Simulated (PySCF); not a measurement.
# C3H8AlFO: core binding energies at several levels of theory, part 4 of 4

PySCF 2.14.0. Atoms count from 0. The steps go on from the part before.

**10. Core-electron binding energies: SCAN, non-relativistic**

The job: settings as JSON, then the geometry in Å.

```
{"job": {"kind": "xps", "x2c": false}, "charge": 0, "multiplicity": 1}
C     -2.287878    -0.150592     0.380976
C     -1.257009    -1.027844    -0.302521
O      0.054825    -0.669453     0.004224
Al     1.018251     0.688386     0.282151
C      2.869013     0.489594     0.799575
F      0.339517     2.202660     0.093208
H     -2.171599     0.902643     0.080618
H     -3.309992    -0.470701     0.125427
H     -2.178306    -0.207888     1.475935
H     -1.410898    -2.080743    -0.003442
H     -1.408405    -0.992723    -1.398592
H      3.406962     1.449057     0.807916
H      3.393564    -0.198968     0.117931
H      2.937965     0.052877     1.809449
```

Method: delta-SCF UKS SCAN, pcX-2 on the ionised atom, pcseg-1 elsewhere, non-relativistic.

The program printed:

```text
ground state, core basis on atom 0 (C), 159 functions
  cycle   1  E = -536.39217255  |g| = 9.79e-01
  cycle   2  E = -535.91322030  |g| = 1.83e+00
  cycle   3  E = -536.57072445  |g| = 2.75e-01
  cycle   4  E = -536.58737463  |g| = 6.96e-02
  cycle   5  E = -536.58813630  |g| = 3.35e-02
  cycle   6  E = -536.58832341  |g| = 9.05e-03
  cycle   7  E = -536.58834174  |g| = 1.35e-03
  cycle   8  E = -536.58834311  |g| = 6.82e-04
  cycle   9  E = -536.58834397  |g| = 1.13e-04
  E(ground) = -536.62517169 Eh
hole in C 1s of atom 0
  cycle   1  E = -525.35681186  |g| = 1.50e+00
  cycle   2  E = -524.80718686  |g| = 1.74e+00
  cycle   3  E = -525.86404867  |g| = 3.50e-01
  cycle   4  E = -525.88477501  |g| = 2.62e-01
  cycle   5  E = -525.91015499  |g| = 4.44e-02
  cycle   6  E = -525.91075054  |g| = 1.68e-02
  cycle   7  E = -525.91082180  |g| = 9.79e-03
  cycle   8  E = -525.91085556  |g| = 2.08e-03
  cycle   9  E = -525.91085692  |g| = 1.13e-03
  cycle  10  E = -525.91085735  |g| = 4.71e-04
  E(ion) = -525.94694313 Eh   <S^2> = 0.7676   hole on atom = 1.000   binding energy = 290.569 eV
ground state, core basis on atom 1 (C), 159 functions
  cycle   1  E = -536.59082023  |g| = 4.16e-02
  cycle   2  E = -536.59076612  |g| = 2.44e-02
  cycle   3  E = -536.59083841  |g| = 1.79e-02
  cycle   4  E = -536.59090384  |g| = 6.07e-03
  cycle   5  E = -536.59091192  |g| = 4.50e-04
  E(ground) = -536.62698307 Eh
hole in C 1s of atom 1
  cycle   1  E = -525.30199608  |g| = 1.50e+00
  cycle   2  E = -522.98589888  |g| = 2.50e+00
  cycle   3  E = -525.60668383  |g| = 7.27e-01
  cycle   4  E = -525.77926186  |g| = 4.53e-01
  cycle   5  E = -525.85014196  |g| = 1.30e-01
  cycle   6  E = -525.85548437  |g| = 5.10e-02
  cycle   7  E = -525.85668353  |g| = 1.49e-02
  cycle   8  E = -525.85677044  |g| = 7.70e-03
  cycle   9  E = -525.85679499  |g| = 2.65e-03
  cycle  10  E = -525.85679941  |g| = 1.11e-03
  cycle  11  E = -525.85679963  |g| = 2.65e-04
  E(ion) = -525.89224504 Eh   <S^2> = 0.7716   hole on atom = 1.000   binding energy = 292.107 eV
ground state, core basis on atom 2 (O), 159 functions
  cycle   1  E = -536.61952237  |g| = 6.95e-02
  cycle   2  E = -536.61810688  |g| = 1.03e-01
  cycle   3  E = -536.61990080  |g| = 2.33e-02
  cycle   4  E = -536.61998938  |g| = 4.46e-03
  cycle   5  E = -536.61999393  |g| = 1.49e-03
  cycle   6  E = -536.61999358  |g| = 2.76e-04
  E(ground) = -536.65391469 Eh
hole in O 1s of atom 2
  cycle   1  E = -516.05119224  |g| = 2.23e+00
  cycle   2  E = -515.56276008  |g| = 2.23e+00
  cycle   3  E = -516.82152310  |g| = 4.26e-01
  cycle   4  E = -516.85470468  |g| = 2.54e-01
  cycle   5  E = -516.87857594  |g| = 7.30e-02
  cycle   6  E = -516.87990662  |g| = 2.96e-02
  cycle   7  E = -516.88031068  |g| = 5.26e-03
  cycle   8  E = -516.88032349  |g| = 2.22e-03
  cycle   9  E = -516.88032475  |g| = 7.41e-04
  cycle  10  E = -516.88032538  |g| = 1.66e-04
  E(ion) = -516.91454637 Eh   <S^2> = 0.7620   hole on atom = 1.000   binding energy = 537.136 eV
ground state, core basis on atom 3 (Al), 170 functions
  cycle   1  E = -536.63099730  |g| = 8.24e-02
  cycle   2  E = -536.62841452  |g| = 1.41e-01
  cycle   3  E = -536.63210516  |g| = 1.56e-02
  cycle   4  E = -536.63215051  |g| = 5.15e-03
  cycle   5  E = -536.63215271  |g| = 2.64e-03
  cycle   6  E = -536.63215338  |g| = 3.71e-04
  E(ground) = -536.63314620 Eh
hole in Al 1s of atom 3
  cycle   1  E = -478.16653404  |g| = 3.95e+00
  cycle   2  E = -478.13929004  |g| = 2.10e+00
  cycle   3  E = -478.70961896  |g| = 9.34e-01
  cycle   4  E = -479.07152565  |g| = 4.34e-01
  cycle   5  E = -479.12945870  |g| = 1.58e-01
  cycle   6  E = -479.14014269  |g| = 5.99e-02
  cycle   7  E = -479.14135296  |g| = 2.83e-02
  cycle   8  E = -479.14159151  |g| = 1.05e-02
  cycle   9  E = -479.14164066  |g| = 1.35e-03
  cycle  10  E = -479.14164047  |g| = 6.14e-04
  cycle  11  E = -479.14164118  |g| = 2.19e-04
  E(ion) = -479.14488003 Eh   <S^2> = 0.7520   hole on atom = 1.000   binding energy = 1564.335 eV
hole in Al 2p of atom 3
  cycle   1  E = -533.37887602  |g| = 1.07e+00
  cycle   2  E = -533.26538356  |g| = 1.01e+00
  cycle   3  E = -533.55096541  |g| = 4.43e-01
  cycle   4  E = -533.63286842  |g| = 1.35e-01
  cycle   5  E = -533.63784564  |g| = 6.77e-02
  cycle   6  E = -533.63945477  |g| = 3.30e-02
  cycle   7  E = -533.63987295  |g| = 1.02e-02
  cycle   8  E = -533.63990585  |g| = 3.50e-03
  cycle   9  E = -533.63991210  |g| = 5.77e-04
  cycle  10  E = -533.63991270  |g| = 2.81e-04
  E(ion) = -533.64783718 Eh   <S^2> = 0.7538   hole on atom = 1.003   binding energy = 81.234 eV
  2p3/2 = 80.812 eV   2p1/2 = 81.349 eV
ground state, core basis on atom 4 (C), 159 functions
  cycle   1  E = -536.58894303  |g| = 4.58e-02
  cycle   2  E = -536.58883087  |g| = 3.66e-02
  cycle   3  E = -536.58901245  |g| = 2.13e-02
  cycle   4  E = -536.58909157  |g| = 5.25e-03
  cycle   5  E = -536.58909574  |g| = 1.20e-03
  cycle   6  E = -536.58909558  |g| = 3.42e-04
  E(ground) = -536.62598775 Eh
hole in C 1s of atom 4
  cycle   1  E = -525.36682866  |g| = 1.50e+00
  cycle   2  E = -524.93330195  |g| = 1.65e+00
  cycle   3  E = -525.89636069  |g| = 3.07e-01
  cycle   4  E = -525.91348176  |g| = 2.20e-01
  cycle   5  E = -525.93019927  |g| = 4.11e-02
  cycle   6  E = -525.93065727  |g| = 1.84e-02
  cycle   7  E = -525.93074568  |g| = 1.06e-02
  cycle   8  E = -525.93078474  |g| = 2.29e-03
  cycle   9  E = -525.93078822  |g| = 8.76e-04
  cycle  10  E = -525.93078869  |g| = 3.22e-04
  E(ion) = -525.96608868 Eh   <S^2> = 0.7663   hole on atom = 1.000   binding energy = 290.071 eV
ground state, core basis on atom 5 (F), 159 functions
  cycle   1  E = -536.62732051  |g| = 7.27e-02
  cycle   2  E = -536.62659278  |g| = 9.01e-02
  cycle   3  E = -536.62756111  |g| = 2.65e-02
  cycle   4  E = -536.62765134  |g| = 5.42e-03
  cycle   5  E = -536.62765489  |g| = 2.07e-03
  cycle   6  E = -536.62765722  |g| = 3.23e-04
  E(ground) = -536.66800612 Eh
hole in F 1s of atom 5
  cycle   1  E = -510.35114013  |g| = 2.58e+00
  cycle   2  E = -510.34032862  |g| = 2.10e+00
  cycle   3  E = -511.17322142  |g| = 4.17e-01
  cycle   4  E = -511.10866199  |g| = 5.57e-01
  cycle   5  E = -511.23684181  |g| = 6.76e-02
  cycle   6  E = -511.23841307  |g| = 3.71e-02
  cycle   7  E = -511.23921996  |g| = 3.21e-03
  cycle   8  E = -511.23922451  |g| = 1.34e-03
  cycle   9  E = -511.23922475  |g| = 6.00e-04
  cycle  10  E = -511.23922527  |g| = 1.19e-04
  E(ion) = -511.28671872 Eh   <S^2> = 0.7566   hole on atom = 1.000   binding energy = 690.660 eV
```

Run time: 51 s. Hardware: 1 thread of Arm Neoverse V1, shared host; peak memory 0.78 GiB.

The holes in one table. −ε is the ground-state orbital energy:

```tsv
hole	stands for	environment	ΔSCF (eV; 2p as the shell's mean)	−ε (eV)	⟨S²⟩
C1s on C0	C0	methyl carbon	290.57	273.3	0.768
C1s on C1	C1	sp3 CH2 bonded to O	292.11	274.9	0.772
O1s on O2	O2	oxygen bonded to C, Al	537.14	515.8	0.762
Al1s on Al3	Al3	aluminium bonded to C, F, O	1564.34	1515.2	0.752
Al2p on Al3	Al3	aluminium bonded to C, F, O	80.99	70.8	0.754
C1s on C4	C4	methyl carbon bonded to Al	290.07	273.1	0.766
F1s on F5	F5	fluorine bonded to Al	690.66	664.7	0.757
```

With the spin-orbit splitting: Al3 2p3/2 80.81, 2p1/2 81.35 eV. The table gives each 2p level as the mean over the whole 2p shell (two parts 2p3/2, one part 2p1/2), which differs a little from the single hole in the log.

**11. Results**

The summary covers parts 1 to 4.

| quantity | value |
| --- | --- |
| point group | C1 |
| rotational constants (main isotopes) | 4.77, 1.66, 1.31 GHz |
| C1s binding energies, SCAN/pcX-2 | C1 292.21, C0 290.67, C4 290.18 eV |
| O1s binding energies, SCAN/pcX-2 | O2 537.52 eV |
| Al1s binding energies, SCAN/pcX-2 | Al3 1567.49 eV |
| Al2p binding energies, SCAN/pcX-2 | Al3 80.95 eV |
| F1s binding energies, SCAN/pcX-2 | F5 691.30 eV |
| C1s binding energies, B3LYP/pcX-2 | C1 292.27, C0 290.77, C4 290.31 eV |
| O1s binding energies, B3LYP/pcX-2 | O2 537.28 eV |
| Al1s binding energies, B3LYP/pcX-2 | Al3 1566.42 eV |
| Al2p binding energies, B3LYP/pcX-2 | Al3 81.10 eV |
| F1s binding energies, B3LYP/pcX-2 | F5 691.03 eV |
| C1s binding energies, PBE0/pcX-2 | C1 291.70, C0 290.19, C4 289.78 eV |
| O1s binding energies, PBE0/pcX-2 | O2 536.80 eV |
| Al1s binding energies, PBE0/pcX-2 | Al3 1565.62 eV |
| Al2p binding energies, PBE0/pcX-2 | Al3 80.82 eV |
| F1s binding energies, PBE0/pcX-2 | F5 690.38 eV |
| C1s binding energies, PBE/pcX-2 | C1 291.28, C0 289.81, C4 289.41 eV |
| O1s binding energies, PBE/pcX-2 | O2 536.53 eV |
| Al1s binding energies, PBE/pcX-2 | Al3 1564.48 eV |
| Al2p binding energies, PBE/pcX-2 | Al3 80.43 eV |
| F1s binding energies, PBE/pcX-2 | F5 690.10 eV |
| C1s binding energies, HF/pcX-2 | C1 292.14, C0 290.56, C4 290.03 eV |
| O1s binding energies, HF/pcX-2 | O2 536.75 eV |
| Al1s binding energies, HF/pcX-2 | Al3 1568.27 eV |
| Al2p binding energies, HF/pcX-2 | Al3 80.45 eV |
| F1s binding energies, HF/pcX-2 | F5 690.58 eV |
| C1s binding energies, SCAN/pcX-1 | C1 292.21, C0 290.68, C4 290.19 eV |
| O1s binding energies, SCAN/pcX-1 | O2 537.60 eV |
| Al1s binding energies, SCAN/pcX-1 | Al3 1567.72 eV |
| Al2p binding energies, SCAN/pcX-1 | Al3 81.22 eV |
| F1s binding energies, SCAN/pcX-1 | F5 691.47 eV |
| C1s binding energies, SCAN/def2-TZVP | C1 292.58, C0 291.07, C4 290.63 eV |
| O1s binding energies, SCAN/def2-TZVP | O2 538.21 eV |
| Al1s binding energies, SCAN/def2-TZVP | Al3 1570.38 eV |
| Al2p binding energies, SCAN/def2-TZVP | Al3 81.32 eV |
| F1s binding energies, SCAN/def2-TZVP | F5 692.07 eV |
| C1s binding energies, SCAN/pcX-2, non-relativistic | C1 292.11, C0 290.57, C4 290.07 eV |
| O1s binding energies, SCAN/pcX-2, non-relativistic | O2 537.14 eV |
| Al1s binding energies, SCAN/pcX-2, non-relativistic | Al3 1564.34 eV |
| Al2p binding energies, SCAN/pcX-2, non-relativistic | Al3 80.99 eV |
| F1s binding energies, SCAN/pcX-2, non-relativistic | F5 690.66 eV |

In words: Single values in the summary come from the first sound run of each kind (SCAN/pcX-2), which need not be the best level. The start of the PBE0/def2-SVP relaxation was shaken at random by about 0.01 Å, so part of the energy gained, and of the first lengths quoted, undoes that. The optimisation took 10 steps and gained 0.144 eV; among the close pairs (by a distance rule), C4–H12 changed most, from 1.069 to 1.102 Å. No frequency check was run at this level, so the end point may be a saddle. At SCAN/pcX-2: The C1s levels kept as sound span 2.03 eV, from C4 (methyl carbon bonded to Al) up to C1 (sp3 CH2 bonded to O). At B3LYP/pcX-2: The C1s levels kept as sound span 1.95 eV, from C4 (methyl carbon bonded to Al) up to C1 (sp3 CH2 bonded to O). At PBE0/pcX-2: C1 (sp3 CH2 bonded to O) binds its C1s electron 1.92 eV more tightly than C4 (methyl carbon bonded to Al). At PBE/pcX-2: C1 (sp3 CH2 bonded to O) binds its C1s electron 1.86 eV more tightly than C4 (methyl carbon bonded to Al). At HF/pcX-2: The C1s levels kept as sound span 2.11 eV, from C4 (methyl carbon bonded to Al) up to C1 (sp3 CH2 bonded to O). At SCAN/pcX-1: C1 (sp3 CH2 bonded to O) binds its C1s electron 2.02 eV more tightly than C4 (methyl carbon bonded to Al). At SCAN/def2-TZVP: C1 (sp3 CH2 bonded to O) binds its C1s electron 1.95 eV more tightly than C4 (methyl carbon bonded to Al).
